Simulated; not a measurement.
# Mn2I3: a trial structure relaxed, part 2 of 2

Aim: relax Mn2I3 from this start, A-type sesquioxide type (P-3m1, No. 164), and see where it ends.

DFT PBE, scalar-relativistic, plane waves, PAW. The steps go on from the part before.

## 4. Relaxing cell and atoms

Input file input.yaml:

```yaml
crystal:
  lattice:
    - [4.1846477487, 0.0, 0.0]
    - [-2.0923238743, 3.6240112562, 0.0]
    - [0.0, 0.0, 10.5741558061]
  atoms:
    - { symbol: Mn, position: [0.3333333333, 0.6666666667, 0.1733443386], spin: 4.58 }
    - { symbol: Mn, position: [0.6666666667, 0.3333333333, 0.8266556614], spin: 4.58 }
    - { symbol: I, position: [0.0, 0.0, 0.0] }
    - { symbol: I, position: [0.3333333333, 0.6666666667, 0.6867406803] }
    - { symbol: I, position: [0.6666666667, 0.3333333333, 0.3132593197] }
basis:
  ecutwfc: 420
kpoints:
  mp_grid: { grid: [12, 12, 4] }
hamiltonian:
  xc: pbe
scf:
  occupations: { method: gaussian, width: 0.1 }
output:
  forces: true
  stress: true
  eigenvalues: true
  populations: true
magnetization:
  spin_polarized: true
relax:
  adjacent_minimum: "off"
  f_tol: 0.01
  max_steps: 80
  cell: { stress_tol: 0.05 }
```

Run with:

```bash
$ dft run input.yaml --threads 1 --pin off --max-ram 2560MiB --backend cpu --events-out ev --progress --plain --runs-dir out
```

The log of the run:

```text
Warning: RAYON_NUM_THREADS=1 ignored (pool sized by the plan → 1); use --threads N
Engine: dft, aarch64-unknown-linux-gnu
Pseudopotentials: kind: paw
Pseudopotential: Mn, paw, valence charge 15, recommended cutoff 420 eV (normal), Mn.paw
Pseudopotential: I, paw, valence charge 17, recommended cutoff 420 eV (normal), I.paw
Functional definition: PBE
  parameter kappa = 0.804
  parameter beta = 0.06672455060314922
  exchange = pbe_x(kappa = kappa, mu = beta*pi^2/3)
  correlation = pbe_c(beta = beta)
Crystal: 5 atoms, lattice volume = 160.359 Å³
Basis set: ecut = 420 eV, 3077 PW (Γ), exchange–correlation on 60×60×144 points (8 copies of the dense FFT grid, shifted against one another)
Bands: 55, of which v1, the nominal top of the filled ones, is band 41 counted from 1 (40 counted from 0)
Symmetry: 12 space group operations
Space group: P-3m1 (ITA 164), of the structure as read, at distance tolerance 5.4e-5 Å
Magnetic group: BNS 164.85 (UNI 1315), of the structure as read, at distance tolerance 5.4e-5 Å
k-points: 69 of 576
Non-local potential: Mn, projectors of the file, l = 0: 3, l = 1: 2, l = 2: 3, l = 3: 1
Non-local potential: I, projectors of the file, l = 0: 2, l = 1: 2, l = 2: 2, l = 3: 2
PAW form: soft (Blöchl's): semilocal exchange-correlation on the pseudo side does not see the compensation charge
PAW one-centre angular grid: Mn, 590 points (default); XC on 64 Gauss nodes
PAW one-centre angular grid: I, 590 points (default); XC on 64 Gauss nodes
Initial density: superposition of atomic densities (chi_scale 0.1, normalization cell, long waves kept (reshape's long-wave potential 0.90 eV rms))
Starting moments: Σ|m| = 9.16 μB on 2 of 5 sites
Initial wavefunctions: pseudopotential atomic-orbital guess
Functional: x = pbe(κ = 0.804, μ = 0.2195149727645171), c = pbe(β = 0.06672455060314922)
SCF iter   1: F=—  HF=-30343.750047 eV  |F-HF|=—  |Δ(HF+E_count)|=         —  Δρ=1.03e-1 (↑7.19e-2 ↓1.03e-1)  dr2=8.07e1  dr2_m=4.41e-1  M=8.053 μB ∫|m|=8.062 μB  β_m=0.30  ethr=3.10e-3  ⟨swp⟩=9.9  Hψ=34105  notcnv=0  defer=6
Mixer restart at iter 1: flushing history
preconditioner: auto → Kerker (q_TF=auto, 2.435 Å⁻¹)  [metal: Δε(μ)=0.002 eV  Ē_g=8.794 eV  σ=0.100 eV  W_gap=0.01  n_scr=38 (ndim 8)  ℏωp=17.3 eV  f_vac=0.120  D(μ)=14.63/eV (n_scr^D=186)]
spin=Collinear: Kerker preconditioning applied to the charge; magnetization (m = ρ↑ − ρ↓) channel mixes plain (no charge-response kernel on spin).
SCF iter   2: F=—  HF=-30340.195876 eV  |F-HF|=—  |Δ(HF+E_count)|=    3.55e0  Δρ=3.58e-2 (↑2.64e-2 ↓3.58e-2)  dr2=2.07e1  dr2_m=4.32e-2  M=8.997 μB ∫|m|=9.008 μB  β_m=0.38  ethr=3.10e-3  ⟨swp⟩=3.4  Hψ=17126  notcnv=0  defer=804
SCF iter   3: F=—  HF=-30338.258352 eV  |F-HF|=—  |Δ(HF+E_count)|=    1.94e0  Δρ=1.41e-2 (↑1.24e-2 ↓1.41e-2)  dr2=6.52e0  dr2_m=2.64e-2  M=9.001 μB ∫|m|=9.022 μB  β_m=0.53  ethr=3.10e-3  ⟨swp⟩=3.5  Hψ=14221  notcnv=0  defer=801
SCF iter   4: F=—  HF=-30336.951826 eV  |F-HF|=—  |Δ(HF+E_count)|=    1.31e0  Δρ=9.38e-3 (↑6.74e-3 ↓9.38e-3)  dr2=1.29e0  dr2_m=6.48e-3  M=9.030 μB ∫|m|=9.068 μB  β_m=0.76  ethr=3.10e-3  ⟨swp⟩=3.4  Hψ=12448  notcnv=0  defer=767
SCF iter   5: F=—  HF=-30337.065395 eV  |F-HF|=—  |Δ(HF+E_count)|=   1.14e-1  Δρ=4.07e-3 (↑3.09e-3 ↓4.07e-3)  dr2=5.98e-1  dr2_m=9.62e-3  M=9.128 μB ∫|m|=9.166 μB  β_m=0.88  ethr=1.59e-3  ⟨swp⟩=2.2  Hψ=10064  notcnv=0  defer=772
SCF iter   6: F=—  HF=-30336.980825 eV  |F-HF|=—  |Δ(HF+E_count)|=   8.46e-2  Δρ=3.66e-3 (↑2.74e-3 ↓3.66e-3)  dr2=2.27e-1  dr2_m=7.76e-4  M=9.163 μB ∫|m|=9.199 μB  β_m=0.94  ethr=7.39e-4  ⟨swp⟩=2.6  Hψ=10141  notcnv=0  defer=772
SCF iter   7: F=—  HF=-30336.971471 eV  |F-HF|=—  |Δ(HF+E_count)|=         —  Δρ=3.05e-3 (↑1.16e-3 ↓3.05e-3)  dr2=3.11e-2  dr2_m=5.57e-3  M=9.137 μB ∫|m|=9.171 μB  β_m=0.94  ethr=2.80e-4  ⟨swp⟩=2.4  Hψ=10033  notcnv=0  defer=765
SCF iter   8: F=—  HF=-30336.973319 eV  |F-HF|=—  |Δ(HF+E_count)|=   1.85e-3  Δρ=1.91e-3 (↑6.67e-4 ↓1.91e-3)  dr2=1.01e-2  dr2_m=1.96e-3  M=9.128 μB ∫|m|=9.161 μB  β_m=0.63  ethr=3.84e-5  ⟨swp⟩=1.5  Hψ=7732  notcnv=0  defer=765
SCF iter   9: F=—  HF=-30336.975016 eV  |F-HF|=—  |Δ(HF+E_count)|=   1.70e-3  Δρ=7.77e-4 (↑4.72e-4 ↓7.77e-4)  dr2=9.15e-4  dr2_m=4.94e-4  M=9.122 μB ∫|m|=9.155 μB  β_m=0.98  ethr=1.25e-5  ⟨swp⟩=2.0  Hψ=9016  notcnv=0  defer=765
SCF iter  10: F=—  HF=-30336.976198 eV  |F-HF|=—  |Δ(HF+E_count)|=   1.18e-3  Δρ=2.70e-4 (↑2.70e-4 ↓2.28e-4)  dr2=7.77e-5  dr2_m=8.47e-5  M=9.111 μB ∫|m|=9.144 μB  β_m=0.94  ethr=1.13e-6  ⟨swp⟩=2.1  Hψ=10108  notcnv=0  defer=765
SCF iter  11: F=—  HF=-30336.976194 eV  |F-HF|=—  |Δ(HF+E_count)|=   4.05e-6  Δρ=5.78e-5 (↑3.91e-5 ↓5.78e-5)  dr2=1.19e-5  dr2_m=2.19e-6  M=9.111 μB ∫|m|=9.144 μB  β_m=0.97  ethr=9.59e-8  ⟨swp⟩=2.0  Hψ=12591  notcnv=0  defer=765
SCF iter  12: F=—  HF=-30336.976218 eV  |F-HF|=—  |Δ(HF+E_count)|=   2.49e-5  Δρ=2.03e-5 (↑1.92e-5 ↓2.03e-5)  dr2=2.76e-6  dr2_m=4.07e-8  M=9.111 μB ∫|m|=9.144 μB  β_m=0.94  ethr=1.47e-8  ⟨swp⟩=2.0  Hψ=12566  notcnv=0  defer=765
SCF iter  13: F=—  HF=-30336.976223 eV  |F-HF|=—  |Δ(HF+E_count)|=   4.41e-6  Δρ=7.20e-6 (↑5.19e-6 ↓7.20e-6)  dr2=4.86e-7  dr2_m=6.00e-9  M=9.111 μB ∫|m|=9.144 μB  β_m=0.97  ethr=3.40e-9  ⟨swp⟩=2.0  Hψ=12599  notcnv=0  defer=765
SCF iter  14: F=—  HF=-30336.976223 eV  |F-HF|=—  |Δ(HF+E_count)|=   6.07e-7  Δρ=5.02e-6 (↑5.02e-6 ↓4.48e-6)  dr2=2.04e-7  dr2_m=7.05e-10  M=9.111 μB ∫|m|=9.144 μB  β_m=0.99  ethr=6.00e-10  ⟨swp⟩=2.0  Hψ=9623  notcnv=0  defer=765
SCF iter  15: F=-30336.976224 eV  HF=-30336.976224 eV  |F-HF|=1.71e-10  |Δ(HF+E_count)|=   1.17e-7  Δρ=1.62e-6 (↑7.72e-7 ↓1.62e-6)  dr2=1.17e-8  dr2_m=6.34e-10  M=9.111 μB ∫|m|=9.144 μB  ethr=1.23e-10  ⟨swp⟩=13.1  Hψ=42258  notcnv=0
SCF 1 converged in 15 iterations: F = -30336.976224 eV  dr2 = 1.17e-8
relax step   1: F+E_penalty+E_count = -30336.97622359 eV  Δ(F+E_penalty+E_count) = +0.000e0 eV  max|allowed force component| = 6.749e-3 eV/Å  Δτ_max = 0.0000 Å  P = +0.061 GPa  Ω = 160.359 Å³  (15 SCF iters, dr2 threshold 1.00e-7 eV, accepted)
[... from here on, the SCF cycles and remarks between the steps are left out ...]
relax step   2: F+E_penalty+E_count = -30336.97763943 eV  Δ(F+E_penalty+E_count) = -1.416e-3 eV  max|allowed force component| = 6.769e-3 eV/Å  Δτ_max = 0.0287 Å  P = +0.070 GPa  Ω = 161.616 Å³  energy of the carried Pulay correction = -2.104e-4 eV  (10 SCF iters, dr2 threshold 1.08e-7 eV, accepted)
relax step   3: F+E_penalty+E_count = -30336.97965940 eV  Δ(F+E_penalty+E_count) = -2.020e-3 eV  max|allowed force component| = 1.101e-2 eV/Å  Δτ_max = 0.0539 Å  P = -0.000 GPa  Ω = 164.690 Å³  energy of the carried Pulay correction = -7.165e-4 eV  (10 SCF iters, dr2 threshold 1.10e-7 eV, accepted)
relax step   4: F+E_penalty+E_count = -30336.97966059 eV  Δ(F+E_penalty+E_count) = -1.189e-6 eV  max|allowed force component| = 1.489e-2 eV/Å  Δτ_max = 0.0203 Å  P = -0.005 GPa  Ω = 165.895 Å³  energy of the carried Pulay correction = -9.130e-4 eV  (10 SCF iters, dr2 threshold 7.58e-9 eV, accepted)
relax step   5: F+E_penalty+E_count = -30336.97974902 eV  Δ(F+E_penalty+E_count) = -8.843e-5 eV  max|allowed force component| = 4.692e-3 eV/Å  Δτ_max = 0.0161 Å  P = +0.017 GPa  Ω = 166.476 Å³  energy of the carried Pulay correction = -1.007e-3 eV  (10 SCF iters, dr2 threshold 1.39e-8 eV, accepted)
relax step   6: F+E_penalty+E_count = -30336.97968185 eV  Δ(F+E_penalty+E_count) = +6.717e-5 eV  max|allowed force component| = 1.728e-3 eV/Å  Δτ_max = 0.0101 Å  P = -0.005 GPa  Ω = 167.079 Å³  energy of the carried Pulay correction = -1.104e-3 eV  (12 SCF iters, accepted)
relax step   7: F+E_penalty+E_count = -30336.98072084 eV  Δ(F+E_penalty+E_count) = -1.039e-3 eV  max|allowed force component| = 1.743e-3 eV/Å  Δτ_max = 0.0000 Å  P = -0.007 GPa  Ω = 167.079 Å³  stress off target by 7.06e-3 GPa  SCF on the basis re-selected at this cell (its energy is not comparable with the rows above)  (14 SCF iters)
basis re-selected at this cell: Δ(F+E_penalty+E_count) = -1.039e-3 eV, ΔP = -0.001 GPa vs the last step (what re-selecting the basis moved, of the pressure what is left beyond the Pulay correction that the steps carried, after the strain that the cell walked since its last selection, with what the two solves' SCF thresholds leave and, on support functions, any second-order correction that the steps lacked; it is no measure of the basis error at this ecutwfc). The dense FFT grid was sized anew with the basis: this SCF ran on 30×30×75 points, the steps before it on 30×30×72, so part of this shift can come from that change (see relax.cell in the input reference). This SCF's stress stands 7.06e-3 GPa from its target on what of the cell is left free (relax.cell.stress_tol is 5.00e-2 GPa) and its largest allowed force component is 1.74e-3 eV/Å (relax.f_tol is 1.00e-2 eV/Å): within both
an SCF from antiferromagnetic starting moments (-4.58, 4.58, 0.00, 0.00, 0.00 Bohr magnetons, atom by atom) was not made, so that it is not known whether that order lies lower: the deck asks for what bars it, or types moments that do (magnetization.spin_polarized, in the input reference, names some of the keys), or the run goes by scf.lower_state_search: light, the default, which as a rule tries one only behind a close that has lost an order of both signs, or on which an open d or half-filled 4f shell of a PAW file has lost a moment that was set nearer to Hund's than to what is left; or, under a Hubbard U, one that names an f shell that the input leaves bare beside given moments, or a larger moment for a shell of low spin that is given one. standard, with a start from the atoms, tries one behind each close (in a relaxation, ahead of its steps or at their end). To set out from that order, type those moments (crystal.atoms[].spin; where shells were raised to Hund's moment, beside crystal.symmetry.detect: false) under scf.lower_state_search: light. The bands of the close that named these starting moments, or of the one ahead of a search that led to it (under cold or Methfessel-Paxton smearing those of the Gaussian ahead of it) read a cost of +12.02 meV for the turn to them, carried on from a small turn (+12.02 by the pairs of d shells alone)
SCF converged after 14 iterations
Magnetization: 9.1084 μB (45.0542 up, 35.9458 down)
Absolute magnetization: 9.1399 μB (∫|ρ↑−ρ↓|, with the PAW one-centre terms)
Spin contamination: 0.0753 ħ² per cell (⟨S²⟩ above its minimum at these occupations)
Per-site moments (μB) at R_I (Å): [(4.155258399239572, 1.1683752944088666), (4.155258399239571, 1.1683752944088668), (0.07610910470352435, 1.2520996514995275), (0.06946107077343491, 1.1683752944088668), (0.06946107077343498, 1.1683752944088666)]
Free energy (F): -30336.980721 eV
Harris-Foulkes:  -30336.980721 eV  (|F-HF|=2.18e-11)
Internal energy: -30336.959625 eV  (E = F + TS)
E sigma→0 (E₀):  -30336.970173 eV
Entropy (-TS):   -0.021096 eV (-4.219 meV/atom)
Fermi energy:    8.218007 eV
--- Per-component energies (eV) ---
  E_band       = -1833.073512
  E_kinetic    = 1168.658909
  E_local      = -13643.771998  (includes V_loc(G=0)·N_el)
  E_nonlocal   = 237.484288
  E_hartree    = 6474.536922
  E_xc         = -604.024442
  E_vxc        = -666.737541  (∫ρ·V_xc dr)
  E_paw        = -17068.075844  (= ΣΔE_a)
  E_vpaw       = -1877.781588  (= ΣTr[D̂ρ^β])
  E_aug_tail   = -0.000079  (compensation charges beyond the density's cutoff)
  E_ewald      = -6901.767382
  E_smearing   = -0.021096  (= −TS)
  E_closure    = -0.000000  (closes the sum)
  Σ components = -30336.980721   (vs F -30336.980721, Δ=0.00e0)
--- Forces (eV/Å), atoms counted from 1 ---
  atom   1  Mn     0.00000000     0.00000000     0.00128535
  atom   2  Mn    -0.00000000    -0.00000000    -0.00128535
  atom   3  I      0.00000000     0.00000000     0.00000000
  atom   4  I     -0.00000000    -0.00000000     0.00174256
  atom   5  I      0.00000000     0.00000000    -0.00174256
  max |Σ_I F_I| component: 8.67e-19 eV/Å
--- Stress (GPa, compression-positive) ---
       -0.007061       0.000000      -0.000000
       -0.000000      -0.007061      -0.000000
       -0.000000      -0.000000      -0.005517
  P = ⅓ Tr σ = -0.0065 GPa (-0.065 kbar)
--- Band table (eV; the first three rows and the last of 138) ---
  k-point 0 ↑: bands = ["-73.8243", "-73.8243", "-42.6082", "-42.6078", "-42.6047", "-42.6047", "-42.6046", "-42.6046", "-38.7855", "-38.7855", "-38.7811", "-38.7811", "-38.7772", "-38.0996", "-38.0996", "-38.0996", "-38.0996", "-38.0848", "-38.0848", "-38.0848", "-38.0848", "-38.0784", "-38.0784", "-6.9881", "-6.1433", "-6.0088", "1.5338", "3.0290", "3.2458", "3.2458", "3.7750", "3.7750", "4.7013", "4.7745", "4.7745", "4.8600", "4.8600", "5.0697", "5.0943", "5.0943", "5.4572", "6.4313", "6.4313", "6.8649", "6.8649", "8.6609", "10.0267", "10.5607", "11.8274", "11.8274", "12.9481", "13.1181", "13.2174", "13.2174", "14.4032"]
[... 3 lines left out ...]
--- Relaxed structure (6 steps of the walk, 6 accepted, 1 SCFs on fresh bases) ---
  F+E_penalty+E_count = -30336.98072084 eV   max|allowed force component| = 1.743e-3 eV/Å   (the final SCF, on the basis selected at the relaxed cell)
  cell:  # Å, volume = 167.0788 Å³
    - [4.177129051396448, -2.8815557377107384e-11, 6.792286312674102e-18]
    - [-2.088564525673269, 3.617499873409726, 6.7922863126741005e-18]
    - [1.7163378631727545e-17, 2.972784381922051e-17, 11.056936660917604]
  atoms:
    - { symbol: Mn, position: [0.33333333333333315, 0.6666666666666665, 0.1667029738003647] }
    - { symbol: Mn, position: [0.6666666666666663, 0.33333333333333326, 0.8332970261996352] }
    - { symbol: I, position: [-4.027096424508779e-34, -1.5801916479315454e-34, 7.418412301374843e-68] }
    - { symbol: I, position: [0.33333333333333315, 0.6666666666666665, 0.6989535151931201] }
    - { symbol: I, position: [0.6666666666666663, 0.33333333333333326, 0.30104648480687973] }
--- Löwdin populations: 5 sites ---
  site symbol       q [e]    m [muB]
     0     Mn     14.2380     4.3529
     1     Mn     14.2380     4.3529
     2      I     17.3613     0.0939
     3      I     17.3625     0.1458
     4      I     17.3625     0.1458
  spilling = 0.005404 (of n_electrons = 81.000000)
```

Run time: 14 min. Hardware: 1 thread of Arm Neoverse V1, shared host; peak memory 1.1 GiB.

Step by step:

| step | E - E(step 1) (eV/cell) | largest force component (eV/Å) | pressure (GPa) | volume (Å³) |
| --- | --- | --- | --- | --- |
| 1 | 0.0000 | 0.0067 | 0.06 | 160.36 |
| 2 | -0.0014 | 0.0068 | 0.07 | 161.62 |
| 3 | -0.0034 | 0.0110 | 0.00 | 164.69 |
| 4 | -0.0034 | 0.0149 | 0.00 | 165.89 |
| 5 | -0.0035 | 0.0047 | 0.02 | 166.48 |
| 6 | -0.0035 | 0.0017 | -0.01 | 167.08 |
| 7 | -0.0045 | 0.0017 | -0.01 | 167.08 |

Step 1 is the start. Step 7 repeats the geometry before it on a plane-wave basis chosen anew for that cell, so its energy need not be comparable with the rows above.

|  | before | after | change |
| --- | --- | --- | --- |
| a (Å) | 4.185 | 4.177 | -0.2 % |
| b (Å) | 4.185 | 4.177 | -0.2 % |
| c (Å) | 10.574 | 11.057 | +4.6 % |
| volume (Å³/atom) | 32.07 | 33.42 | +4.2 % |
| shortest distance (Å) | 2.833 | 2.832 | 0.0 % |
| space group (0.01 Å) | P-3m1 | P-3m1 | same |

Forces and stress were held to the start's 12 operations: a distortion of lower symmetry was not tested.

Per atom:

```csv
atom,moment in the atom's sphere (μB),Löwdin electrons
Mn1,4.16,14.24
Mn2,4.16,14.24
I3,0.08,17.36
I4,0.07,17.36
I5,0.07,17.36
```

The Löwdin counts miss 0.44 of the 81 electrons, which the atomic orbitals do not span, so they are no charges.

## 5. Results

The summary covers parts 1 to 2. Changes of volume or cell count from the first structure of part 1.

Formation energies count from the elements, computed with the same settings in runs not shown here.

```
                          quantity                                                                        value
                              cell  a = 4.177 Å, b = 4.177 Å, c = 11.057 Å, α = 90.00°, β = 90.00°, γ = 120.00°
                       space group                                                              P-3m1 (No. 164)
                            volume                                                                33.42 Å³/atom
                   gap on the mesh                                                                 none (metal)
formation energy from the elements                                                               -0.105 eV/atom
                    largest moment                                                                      4.16 μB
```

**Reading.** The space group stayed P-3m1, and from the first guess the volume went from 30.03 to 33.42 Å³/atom. With -0.11 eV/atom it lies under the elements, which doesn't yet make it stable against other compounds of them. Spin-orbit coupling is left out for I. Layers here are held mostly by dispersion, which this level lacks, so their spacing and the stiffness across them are unreliable there.
